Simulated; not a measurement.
# LiCu: lattice vibrations and screening

This session takes LiCu and sets out to find the equilibrium cell, relax to small forces and stress, compute the phonons at Γ and, if it has a gap, its response to an electric field and read the electric field gradients at the nuclei.

Method: DFT PBEsol, scalar-relativistic, plane waves, PAW.

## (1) The starting structure

The structure is hexagonal, space group P6_3/mmc (No. 194). The conventional cell has a = 2.500 Å, b = 2.500 Å, c = 8.160 Å, α = 90.00°, β = 90.00°, γ = 120.00°. Around Li (site symmetry -6m2) lie 6 Cu at 2.50 Å and 6 Li at 2.50 Å. Cu (site symmetry -3m) has 6 Li at 2.50 Å and 6 Cu at 2.50 Å as nearest neighbours.

Structure file:

```
Li Cu
1.0
     2.49962    0.00000    0.00000
    -1.24981    2.16473    0.00000
     0.00000    0.00000    8.16013
Li Cu
2 2
Cartesian
  0.0000 1.4432 2.0400
  1.2498 0.7216 6.1201
  0.0000 0.0000 0.0000
  0.0000 0.0000 4.0801
```

The cell was made up by rule, so the compound may not exist in this form.

## (2) Quick check of gap, pressure and forces

input.yaml reads:

```yaml
crystal:
  lattice:
    - [2.4996161618, 0.0, 0.0]
    - [-1.2498080809, 2.1647310958, 0.0]
    - [0.0, 0.0, 8.1601312021]
  atoms:
    - { symbol: Li, position: [0.3333333333, 0.6666666667, 0.25] }
    - { symbol: Li, position: [0.6666666667, 0.3333333333, 0.75] }
    - { symbol: Cu, position: [0.0, 0.0, 0.0] }
    - { symbol: Cu, position: [0.0, 0.0, 0.5] }
basis:
  ecutwfc: 420
kpoints:
  mp_grid: { grid: [9, 9, 2] }
hamiltonian:
  xc: pbesol
scf:
  occupations: { method: gaussian, width: 0.1 }
output:
  forces: true
  stress: true
  eigenvalues: true
```

Standard output, cut to the lines that bear on the results:

```text
Warning: RAYON_NUM_THREADS=1 ignored (pool sized by the plan → 1); use --threads N
[...]
Pseudopotentials: kind: paw
Pseudopotential: Li, paw, valence charge 3, recommended cutoff 420 eV (normal), Li.paw
Pseudopotential: Cu, paw, valence charge 19, recommended cutoff 420 eV (normal), Cu.paw
Functional definition: PBEsol
[...]
Crystal: 4 atoms, lattice volume = 44.154 Å³
Basis set: ecut = 420 eV, 861 PW (Γ), exchange–correlation on 36×36×120 points (8 copies of the dense FFT grid, shifted against one another)
Bands: 27, of which v1, the nominal top of the filled ones, is band 22 counted from 1 (21 counted from 0)
Symmetry: 24 space group operations
Space group: P63/mmc (ITA 194), of the structure as read, at distance tolerance 3.5e-5 Å
[...]
SCF converged after 6 iterations
Free energy (F): -13583.396372 eV
[...]
E sigma→0 (E₀):  -13583.392608 eV
Entropy (-TS):   -0.007529 eV (-1.882 meV/atom)
Fermi energy:    10.774340 eV
[...]
--- Forces (eV/Å), atoms counted from 1 ---
  atom   1  Li    -0.00000000     0.00000000     0.00000000
  atom   2  Li     0.00000000    -0.00000000    -0.00000000
  atom   3  Cu     0.00000000    -0.00000000     0.00000000
  atom   4  Cu     0.00000000     0.00000000     0.00000000
[...]
--- Stress (GPa, compression-positive) ---
        6.345771      -0.000000       0.000000
        0.000000       6.345771      -0.000000
        0.000000      -0.000000      11.088300
  P = ⅓ Tr σ = 7.9266 GPa (79.266 kbar)
--- Band table (eV; the first three rows and the last of 24) ---
[... band rows left out ...]
[...]
```

Wall time 0.92 s (1 thread of an x86-64 CPU, shared host); peak memory 0.35 GiB.

From the probe: pressure 7.9 GPa, largest force 0.00 eV/Å, gap on this mesh none (metal). The gap decides the next run's mesh: 21×21×6 points.

(Part 1 of 4 ends here.)
